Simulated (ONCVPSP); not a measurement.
# Einsteinium: generating and testing an ONCV potential

Task: generate the file, and judge it by its errors in other configurations, its logarithmic derivatives, its ghosts and its cutoff.

The numbers are computed with ONCVPSP 4.0.1 (PBE, scalar-relativistic, spin-unpolarised reference atom).

## Step 1: The design

Typed settings, in words:

| Quantity | Value |
| --- | --- |
| element | einsteinium (Es, Z = 99) |
| type | optimised norm-conserving Vanderbilt (ONCV) |
| frozen core | [Xe] 4f14 5d10 |
| valence charge | 21 |
| reference configuration | 5f11 6s2 6p6 7s1 (charge +1) |
| partial waves | 6s+7s: rc 2.30 bohr, ncon 3, nbas 6, qcut 4 1/bohr, 2 projectors; 6p: rc 2.10 bohr, ncon 4, nbas 8, qcut 5.4 1/bohr, 2 projectors, debl 2.5 Ha; d scattering state at 0.04 Ha: rc 2.35 bohr, ncon 4, nbas 7, qcut 3.5 1/bohr, 2 projectors, debl 1.5 Ha; 5f: rc 1.45 bohr, ncon 3, nbas 7, qcut 11.7 1/bohr, 2 projectors, debl 0.7 Ha |
| local potential | polynomial inside 0.90 bohr (lpopt 4, dvloc0 4 Ha) |
| core correction | Teter function, fcfact 4, rcfact 1.2 |

The outer shells as boxes (Hund's rule for the drawing; the calculation is spin-unpolarised):

```
[Xe] core
4f [↑↓][↑↓][↑↓][↑↓][↑↓][↑↓][↑↓]
5d [↑↓][↑↓][↑↓][↑↓][↑↓]
5f [↑↓][↑↓][↑↓][↑↓][↑ ][↑ ][↑ ]
6s [↑↓]
6p [↑↓][↑↓][↑↓]
7s [↑ ]
```

An earlier all-electron run gives the scale for the radii.

All-electron outer shells of the reference configuration (PBE, scalar-relativistic, ld1.x):

```
shell  level (eV)  outermost node (bohr)  outermost maximum (bohr)
   6s      -64.94                   0.67                      1.17
   6p      -31.28                   0.77                      1.43
   5f      -11.26                   0.38                      0.84
   7s       -9.46                   1.52                      3.06
   6d       -6.33                   0.93                      2.24
   7p       -5.13                   1.99                      4.34
```

## Step 2: The generation run

Es.dat

```
# ATOM AND REFERENCE CONFIGURATION
# atsym  z   nc   nv     iexc    psfile
  Es 99.00   13    4        4      upf
#
#   n    l    f
    1    0    2.00
    2    0    2.00
    2    1    6.00
    3    0    2.00
    3    1    6.00
    3    2   10.00
    4    0    2.00
    4    1    6.00
    4    2   10.00
    4    3   14.00
    5    0    2.00
    5    1    6.00
    5    2   10.00
    5    3   11.00
    6    0    2.00
    6    1    6.00
    7    0    1.00
#
# PSEUDOPOTENTIAL AND OPTIMIZATION
# lmax
    3
#
#   l,   rc,      ep,       ncon, nbas, qcut
    0    2.30    0.00    3    6    4.00
    1    2.10    0.00    4    8    5.40
    2    2.35    0.04    4    7    3.50
    3    1.45    0.00    3    7   11.70
#
# LOCAL POTENTIAL
# lloc, lpopt,  rc(5),   dvloc0
    4    4    0.90    4.00
#
# VANDERBILT-KLEINMAN-BYLANDER PROJECTORs
# l, nproj, debl
    0    2    3.00
    1    2    2.50
    2    2    1.50
    3    2    0.70
#
# MODEL CORE CHARGE
# icmod, fcfact, rcfact
    3    4.00    1.20
#
# LOG DERIVATIVE ANALYSIS
# epsh1, epsh2, depsh
   -4.00    5.00    0.02
#
# OUTPUT GRID
# rlmax, drl
    6.00    0.01
#
# TEST CONFIGURATIONS
# ncnf
    4
# nvcnf
#   n    l    f
    4
    5    3   11.00
    6    0    2.00
    6    1    6.00
    7    0    2.00
#
    4
    5    3   11.00
    6    0    2.00
    6    1    6.00
    7    0    0.00
#
    4
    5    3   10.00
    6    0    2.00
    6    1    6.00
    7    0    0.00
#
    5
    5    3   11.00
    6    0    2.00
    6    1    6.00
    7    0    0.00
    6    2    1.00
#
```

The run is started by

```
oncvpsp.x < Es.dat > Es.out
```

Output in Es.out (without the consistency checks and plot data):

```text
ONCVPSP  (Optimized Norm-Conservinng Vanderbilt PSeudopotential)
scalar-relativistic version 4.0.1

#   n    l    f        energy (Ha)
    1    0    2.00    -5.1222212E+03
    2    0    2.00    -9.8583798E+02
    2    1    6.00    -7.9406277E+02
    3    0    2.00    -2.5475119E+02
    3    1    6.00    -2.0248006E+02
    3    2   10.00    -1.6260808E+02
    4    0    2.00    -6.7751911E+01
    4    1    6.00    -5.0756060E+01
    4    2   10.00    -3.5568609E+01
    4    3   14.00    -2.0110928E+01
    5    0    2.00    -1.5667987E+01
    5    1    6.00    -1.0246130E+01
    5    2   10.00    -5.0781128E+00
    5    3   11.00    -4.1365368E-01
    6    0    2.00    -2.3864260E+00
    6    1    6.00    -1.1497159E+00
    7    0    1.00    -3.4764370E-01

Reference configufation results
  iterations    31
  all-electron total energy (Ha)   -3.38307789D+04

Begin loop to  construct optimized pseudo wave functions
and semi-local pseudopoentials for all angular momenta

Calculating optimized projector #   1

 for l=   0

    Fraction of norm inside rc  0.981489
    Optimizing pswf for qcut=   4.01 a_B^-1,  ecut=   8.03 Ha
    Residual kinetic energy error=  3.54D-05 Ha

    Energy error per electron        Cutoff
         Ha          eV             Ha
         0.01000     0.27211        3.34
         0.00100     0.02721        4.39
         0.00010     0.00272        5.73
         0.00001     0.00027       19.76

Calculating optimized projector #   2

 for l=   0

    Fraction of norm inside rc  0.120065
    Optimizing pswf for qcut=   4.01 a_B^-1,  ecut=   8.03 Ha
    Residual kinetic energy error=  2.17D-04 Ha

    Energy error per electron        Cutoff
         Ha          eV             Ha
         0.01000     0.27211        2.71
         0.00100     0.02721        4.36
         0.00010     0.00272       12.55
         0.00001     0.00027       26.13

   Wellstate for l =  1  n =  8
     eigenvalue =   1.3503
     asymptotic potential =   1.8503
     half-point radius =  3.9578

Calculating optimized projector #   1

 for l=   1

    Fraction of norm inside rc  0.819084
    Optimizing pswf for qcut=   5.40 a_B^-1,  ecut=  14.57 Ha
    Residual kinetic energy error=  5.59D-05 Ha

    Energy error per electron        Cutoff
         Ha          eV             Ha
         0.01000     0.27211        4.76
         0.00100     0.02721       10.70
         0.00010     0.00272       13.95
         0.00001     0.00027       41.36

Calculating optimized projector #   2

 for l=   1

    Fraction of norm inside rc  0.098266
    Optimizing pswf for qcut=   5.40 a_B^-1,  ecut=  14.57 Ha
    Residual kinetic energy error=  2.44D-04 Ha

    Energy error per electron        Cutoff
         Ha          eV             Ha
         0.01000     0.27211        5.51
         0.00100     0.02721       12.19
         0.00010     0.00272       20.45
         0.00001     0.00027       54.39

WARNING wellstate: moderately localized bound state found for n= 6 l=  2
WARNING scattering state with energy  0.05000000
WARNING will be used for the first projector

   Wellstate for l =  2  n =  7
     eigenvalue =   0.0500
     asymptotic potential =   0.5500
     half-point radius =  9.3877

   Wellstate for l =  2  n =  8
     eigenvalue =   1.5500
     asymptotic potential =   2.0500
     half-point radius =  4.5723

Calculating optimized projector #   1

 for l=   2

    Fraction of norm inside rc  0.135953
    Optimizing pswf for qcut=   3.50 a_B^-1,  ecut=   6.14 Ha
    Residual kinetic energy error=  5.05D-04 Ha

    Energy error per electron        Cutoff
         Ha          eV             Ha
         0.01000     0.27211        3.86
         0.00100     0.02721        5.62
         0.00010     0.00272        7.84
         0.00001     0.00027       20.91

Calculating optimized projector #   2

 for l=   2

    Fraction of norm inside rc  0.121657
    Optimizing pswf for qcut=   3.50 a_B^-1,  ecut=   6.14 Ha
    Residual kinetic energy error=  3.56D-03 Ha

    Energy error per electron        Cutoff
         Ha          eV             Ha
         0.01000     0.27211        5.43
         0.00100     0.02721        7.26
         0.00010     0.00272       14.37
         0.00001     0.00027       36.47

   Wellstate for l =  3  n =  6
     eigenvalue =   0.2863
     asymptotic potential =   0.7863
     half-point radius =  5.8489

Calculating optimized projector #   1

 for l=   3

    Fraction of norm inside rc  0.772571
    Optimizing pswf for qcut=  11.69 a_B^-1,  ecut=  68.34 Ha
    Residual kinetic energy error=  2.13D-06 Ha

    Energy error per electron        Cutoff
         Ha          eV             Ha
         0.01000     0.27211       46.07
         0.00100     0.02721       53.89
         0.00010     0.00272       59.86
         0.00001     0.00027       64.53

Calculating optimized projector #   2

 for l=   3

    Fraction of norm inside rc  0.032599
    Optimizing pswf for qcut=  11.69 a_B^-1,  ecut=  68.34 Ha
    Residual kinetic energy error=  1.86D-07 Ha

    Energy error per electron        Cutoff
         Ha          eV             Ha
         0.01000     0.27211       34.67
         0.00100     0.02721       45.38
         0.00010     0.00272       53.70
         0.00001     0.00027       60.07

Construct Vanderbilt / Kleinmman-Bylander projectors

B matrix Hermiticity error, ll=   0
   1   2    2.5679E-04

  Orthonormal projector coefficients  1.5193E+01  1.6249E+00

B matrix Hermiticity error, ll=   1
   1   2   -2.9697E-04

  Orthonormal projector coefficients  1.2810E+01  1.2947E+00

B matrix Hermiticity error, ll=   2
   1   2    6.5414E-05

  Orthonormal projector coefficients  8.0041E+00  6.1418E-01

B matrix Hermiticity error, ll=   3
   1   2    8.6434E-05

  Orthonormal projector coefficients -3.1593E+00 -1.5436E+00

Model core correction analysis
  based on d2Exc/dn_idn_j

d2excae - all-electron derivatives

   -1.521838D-02   -1.451098D-02   -1.069482D-02   -2.453569D-03
   -1.451085D-02   -2.149909D-02   -1.677104D-02   -1.636913D-03
   -1.069466D-02   -1.677098D-02   -1.957277D-02   -4.789866D-03
   -2.453181D-03   -1.636308D-03   -4.787547D-03   -3.303675D-02

d2excps - pseudofunction derivatives with no core correction

   -2.587544D-02   -2.261741D-02   -1.441529D-02   -2.995872D-03
   -2.261626D-02   -3.101369D-02   -1.580646D-02   -2.923667D-03
   -1.441520D-02   -1.580630D-02   -1.968024D-02   -4.824460D-03
   -2.995497D-03   -2.922566D-03   -4.822133D-03   -3.320449D-02

rms 2nd derivative error    4.802332E-03

rmatch, rhocmatch    0.9155   19.9030

Teter function model core charge with specified parameters

d2excps - pseudofunction derivatives with core correction

   -2.051444D-02   -1.822489D-02   -1.328040D-02   -2.605984D-03
   -1.822491D-02   -1.875658D-02   -1.463235D-02   -1.631803D-03
   -1.328027D-02   -1.463220D-02   -1.943159D-02   -4.716835D-03
   -2.605597D-03   -1.631193D-03   -4.714509D-03   -3.306481D-02

rms 2nd derivative error    2.315084E-03

Pseudoatom total energy -144.350360

Diagnostic tests using Vanderbilt-Kleinman-Bylander pseudopotentials
  1 or more projectors used as specified by nproj input data

   l    rcore       rmatch      e in        delta e   norm test  slope test

   0   2.3000476   2.3698820  -2.3864260   0.0000114   1.0002938   1.0002823
   0   2.3000476   2.3698820  -0.3476437   0.0000096   1.0000559   0.9999638

   1   2.1026506   2.1664916  -1.1497159  -0.0000030   1.0000755   1.0000825
   1   2.1026506   2.1664916   1.3502841   0.0000402   1.0000353   1.0000353

   2   2.3557475   2.4272731   0.0500000   0.0000014   1.0000896   1.0000896
   2   2.3557475   2.4272731   1.5500000   0.0000100   1.0003000   1.0003000

   3   1.4510832   1.4951412  -0.4136537  -0.0000317   1.0002495   1.0002095
   3   1.4510832   1.4951412   0.2863463  -0.0000212   1.0004451   1.0004451

 Testing for bound ghosts
   n   l    E NL Schr. Eq   E Basis Diag.   E Cutoff

       0                       -4.395825     24.53  WARNING - GHOST(-)
   1   0       -2.386415       -2.385972     24.53
   2   0       -0.347634       -0.337538     24.53

   2   1       -1.149719       -1.149699     68.63

   3   2       -0.232746       -0.226525     46.68

   4   3       -0.413685       -0.411767    140.80

 Testing for highly-localized positive-energy ghosts
       l    <radius>/rc     E Basis Diag.   E Cutoff

       1        0.233281        0.783639     68.63  WARNING - GHOST(+)

       2        0.549834        3.690913     46.68  WARNING - GHOST(+)

Test configuration 0

   n   l     f        eae           eps        diff
   1   0  2.0000-5122.22116131
   2   0  2.0000 -985.83797903
   2   1  6.0000 -794.06276565
   3   0  2.0000 -254.75119408
   3   1  6.0000 -202.48005763
   3   2 10.0000 -162.60807591
   4   0  2.0000  -67.75191116
   4   1  6.0000  -50.75606012
   4   2 10.0000  -35.56860915
   4   3 14.0000  -20.11092834
   5   0  2.0000  -15.66798689
   5   1  6.0000  -10.24613026
   5   2 10.0000   -5.07811278
   5   3 11.0000   -0.41365368   -0.41368533   -3.17D-05
   6   0  2.0000   -2.38642597   -2.38641453    1.14D-05
   6   1  6.0000   -1.14971590   -1.14971888   -2.98D-06
   7   0  1.0000   -0.34764370   -0.34763406    9.64D-06

    Total energies and differences
      AE_ref= -3.38307789D+04  AE_tst= -3.38307789D+04  dif=  0.00D+00
      PS_ref= -1.44350360D+02  PS_tst= -1.44350360D+02  dif= -1.79D-12
      PSP excitation error=  1.79D-12

Test configuration 1

   n   l     f        eae           eps        diff
   1   0  2.0000-5121.97361717
   2   0  2.0000 -985.59135241
   2   1  6.0000 -793.81612780
   3   0  2.0000 -254.50536421
   3   1  6.0000 -202.23423365
   3   2 10.0000 -162.36223196
   4   0  2.0000  -67.50596161
   4   1  6.0000  -50.51009204
   4   2 10.0000  -35.32264959
   4   3 14.0000  -19.86505281
   5   0  2.0000  -15.42192796
   5   1  6.0000   -9.99986697
   5   2 10.0000   -4.83148706
   5   3 11.0000   -0.16644394   -0.16620058    2.43D-04
   6   0  2.0000   -2.13750386   -2.13762518   -1.21D-04
   6   1  6.0000   -0.90136860   -0.90170524   -3.37D-04
   7   0  2.0000   -0.14731087   -0.14731607   -5.20D-06

    Total energies and differences
      AE_ref= -3.38307789D+04  AE_tst= -3.38310237D+04  dif= -2.45D-01
      PS_ref= -1.44350360D+02  PS_tst= -1.44595438D+02  dif= -2.45D-01
      PSP excitation error=  1.85D-04

Test configuration 2

   n   l     f        eae           eps        diff
   1   0  2.0000-5122.50818889
   2   0  2.0000 -986.12352127
   2   1  6.0000 -794.34831960
   3   0  2.0000 -255.03548598
   3   1  6.0000 -202.76433851
   3   2 10.0000 -162.89238817
   4   0  2.0000  -68.03637061
   4   1  6.0000  -51.04054202
   4   2 10.0000  -35.85307439
   4   3 14.0000  -20.39526464
   5   0  2.0000  -15.95254593
   5   1  6.0000  -10.53096650
   5   2 10.0000   -5.36342455
   5   3 11.0000   -0.69914656   -0.69972140   -5.75D-04
   6   0  2.0000   -2.67433431   -2.67443546   -1.01D-04
   6   1  6.0000   -1.43517667   -1.43466903    5.08D-04

    Total energies and differences
      AE_ref= -3.38307789D+04  AE_tst= -3.38303202D+04  dif=  4.59D-01
      PS_ref= -1.44350360D+02  PS_tst= -1.43891430D+02  dif=  4.59D-01
      PSP excitation error= -3.23D-04

Test configuration 3

   n   l     f        eae           eps        diff
   1   0  2.0000-5123.08986087
   2   0  2.0000 -986.71412263
   2   1  6.0000 -794.93854623
   3   0  2.0000 -255.63530419
   3   1  6.0000 -203.36417527
   3   2 10.0000 -163.49198236
   4   0  2.0000  -68.63464981
   4   1  6.0000  -51.63843888
   4   2 10.0000  -36.45097380
   4   3 14.0000  -20.99417731
   5   0  2.0000  -16.54781622
   5   1  6.0000  -11.12250480
   5   2 10.0000   -5.94749889
   5   3 10.0000   -1.24461561   -1.24312697    1.49D-03
   6   0  2.0000   -3.20305734   -3.21523030   -1.22D-02
   6   1  6.0000   -1.92028736   -1.92103362   -7.46D-04

    Total energies and differences
      AE_ref= -3.38307789D+04  AE_tst= -3.38293520D+04  dif=  1.43D+00
      PS_ref= -1.44350360D+02  PS_tst= -1.42925196D+02  dif=  1.43D+00
      PSP excitation error=  1.72D-03

Test configuration 4

   n   l     f        eae           eps        diff
   1   0  2.0000-5122.19136162
   2   0  2.0000 -985.80654843
   2   1  6.0000 -794.03131144
   3   0  2.0000 -254.72037165
   3   1  6.0000 -202.44924734
   3   2 10.0000 -162.57710459
   4   0  2.0000  -67.72108279
   4   1  6.0000  -50.72518308
   4   2 10.0000  -35.53768002
   4   3 14.0000  -20.08008337
   5   0  2.0000  -15.63671585
   5   1  6.0000  -10.21453740
   5   2 10.0000   -5.04570578
   5   3 11.0000   -0.38032079   -0.38149691   -1.18D-03
   6   0  2.0000   -2.35095980   -2.35420954   -3.25D-03
   6   1  6.0000   -1.11692659   -1.11661368    3.13D-04
   6   2  1.0000   -0.21337264   -0.21306430    3.08D-04

    Total energies and differences
      AE_ref= -3.38307789D+04  AE_tst= -3.38306619D+04  dif=  1.17D-01
      PS_ref= -1.44350360D+02  PS_tst= -1.44232935D+02  dif=  1.17D-01
      PSP excitation error= -4.58D-04
```

Wall time 7.8 s (1 thread, shared host).

The projector energies used in the d channel were 0.050, 1.550 Ha; the program set a typed value aside.

All-electron and pseudo partial waves u(r) = r·R(r), from the program's wave files:

```tsv
r (bohr)	5f AE	5f PS	6p AE	6p PS
0.118	-0.3178	0.0031	-0.1924	0.0133
0.235	-0.5017	0.0422	0.3255	0.0519
0.353	-0.1058	0.1747	-0.0235	0.1143
0.470	0.3919	0.4134	-0.4236	0.1964
0.588	0.7546	0.7037	-0.4444	0.2955
0.705	0.9437	0.9429	-0.1953	0.4045
0.822	1.0052	1.0632	0.1373	0.5174
0.940	0.9888	1.0598	0.4426	0.6269
1.058	0.9307	0.9779	0.6724	0.7238
1.175	0.8550	0.8737	0.8199	0.8005
1.292	0.7741	0.7774	0.8984	0.8531
1.410	0.6941	0.6940	0.9236	0.8795
1.528	0.6192	0.6191	0.9098	0.8791
1.645	0.5515	0.5514	0.8704	0.8541
1.763	0.4901	0.4900	0.8145	0.8084
1.880	0.4358	0.4357	0.7504	0.7491
1.998	0.3873	0.3872	0.6823	0.6822
2.115	0.3448	0.3447	0.6148	0.6147
2.232	0.3073	0.3072	0.5497	0.5496
2.350	0.2739	0.2738	0.4878	0.4878
2.468	0.2445	0.2444	0.4307	0.4306
2.585	0.2187	0.2186	0.3790	0.3789
2.702	0.1959	0.1958	0.3323	0.3322
2.820	0.1755	0.1754	0.2901	0.2901
2.938	0.1574	0.1574	0.2526	0.2526
3.055	0.1415	0.1415	0.2197	0.2196
```

Densities times 4π (e/bohr³); a dash where the program caps the true core:

```tsv
r (bohr)	pseudo valence	true core	model core
0.118	4.343	–	76.75
0.353	7.184	–	57.25
0.588	20.42	–	31.32
0.822	23.08	36.41	12.11
1.058	13.7	7.453	2.98
1.292	7.469	1.39	0.3871
1.528	4.248	0.2519	0.01065
1.763	2.338	0.0464	0.001363
1.998	1.233	0.008692	0.0006318
2.232	0.6497	0.001664	8.2e-06
2.468	0.3514	0.000319	6.618e-05
2.702	0.2007	6.275e-05	1.514e-06
2.938	0.1209	1.232e-05	7.677e-06
```

## Step 3: Transferability, from the output's test configurations

The tests as a table, with energies relative to 5f11 6s2 6p6 7s1.

```tsv
valence configuration	charge	ΔE all-electron (eV)	error AE − PS (meV)
5f11 6s2 6p6 7s2	0	-6.664	+5.0
5f11 6s2 6p6 7s0	+2	12.479	-8.8
5f10 6s2 6p6 7s0	+3	38.827	+47
5f11 6s2 6p6 6d1 7s0	+1	3.183	-12
```

## Step 4: Scattering by logarithmic derivatives

Taken from the files of the generation run. The phase is arctan(r·R′/R) of the radial function R, unwrapped, with energies in Ha. A pole is an energy at which the radial function vanishes at the test radius. The pseudo phase is shifted by a multiple of π to meet the all-electron one at the reference energy. Levels narrower than the energy grid can be missing from the poles. The last column is the largest difference on the grid between −0.5 and +0.5 Ha.

| channel | radius (bohr) | reference (Ha) | poles AE | poles PS | window around the reference with phases within 0.05 rad (Ha) | largest difference near zero (rad) |
| --- | --- | --- | --- | --- | --- | --- |
| s | 2.33 | -0.35 | -2.27, 2.69 | -2.27, 2.49 | below 3.3 | 0.003 |
| p | 2.13 | -1.15 | -0.49 | -0.49 | below 0.8 | 0.001 |
| d | 2.38 | 0.05 | 0.87 | 0.87, 3.73 | below 2.7 | 0.001 |
| f | 1.47 | -0.41 | 0.55 | 0.55 | the whole range | 0.000 |

Phases (rad) along the scan:

```tsv
E (Ha)	s AE	s PS	p AE	p PS
-3.98	1.342	1.343	1.320	1.319
-3.50	1.303	1.303	1.284	1.283
-3.02	1.212	1.212	1.227	1.227
-2.54	-0.127	-0.127	1.122	1.121
-2.06	-1.707	-1.707	0.843	0.841
-1.58	-1.841	-1.842	-0.334	-0.335
-1.10	-1.976	-1.976	-1.292	-1.292
-0.62	-2.238	-2.238	-1.534	-1.534
-0.14	-3.000	-3.000	-1.652	-1.653
0.34	-4.019	-4.021	-1.750	-1.751
0.82	-4.389	-4.393	-1.870	-1.862
1.30	-4.537	-4.543	-2.088	-2.088
1.78	-4.619	-4.627	-2.687	-2.685
2.26	-4.673	-4.687	-3.802	-3.794
2.74	-4.716	-4.740	-4.280	-4.276
3.22	-4.756	-4.802	-4.457	-4.454
3.70	-4.798	-4.913	-4.547	-4.544
4.18	-4.851	-5.408	-4.603	-4.601
4.66	-4.936	-7.425	-4.642	-4.641
```

## Step 5: Plane-wave cutoff and ghosts

Read off the output, the cutoffs (Ha) at which the residual kinetic energy of the hardest occupied pseudo-wave falls to 1 and 0.1 mHa per electron: 54 Ha and 60 Ha.

The program's own ghost test: GHOST(-) flagged for s at -119.6 eV; GHOST(+) flagged for p at 21.3 eV, d at 100.4 eV.

Cutoff (Ha) at which the first wave of each channel reaches a given error (Ha per electron):

```tsv
error	s	p	d	f
1.0e-02	3.3	4.8	3.9	46.1
3.2e-03	3.8	8.3	4.8	50.5
1.0e-03	4.4	10.7	5.6	53.9
3.2e-04	5.0	12.3	6.6	56.9
1.0e-04	5.7	14.0	7.8	59.9
3.2e-05	9.4	19.9	12.4	62.2
1.0e-05	19.8	41.4	20.9	64.5
```

## Step 6: Outcome

```
                                                quantity                          value
  cutoffs for 1 and 0.1 mHa per electron, occupied waves                54 Ha and 60 Ha
                                            bound ghosts                s at -119.62 eV
                                          GHOST(+) flags        p at 21 eV, d at 100 eV
                            largest test error (AE − PS)  +47 meV, for 5f10 6s2 6p6 7s0
largest phase difference near zero energy, channels read                      0.003 rad
 rms error of d²Exc/dn², without and with the model core              4.80 and 2.32 mHa
                 projector energies reset by the program             d: 0.050, 1.550 Ha
```

A bound ghost (s) makes it unfit for use: electrons can fall into a state that the atom doesn't have. By total energies transferability is fair: the largest error is 47 meV on 38.8 eV, for 5f10 6s2 6p6 7s0. It counts as hard, with 54 Ha needed at the looser tolerance. At the looser tolerance the 5f wave is the slowest; 6p needs 11 Ha. Near zero energy the phases of the channels with partial waves agree within 0.003 rad. The program also flags highly localised states, GHOST(+) (p, d). These are tests on the free atom; a crystal test is still owed.
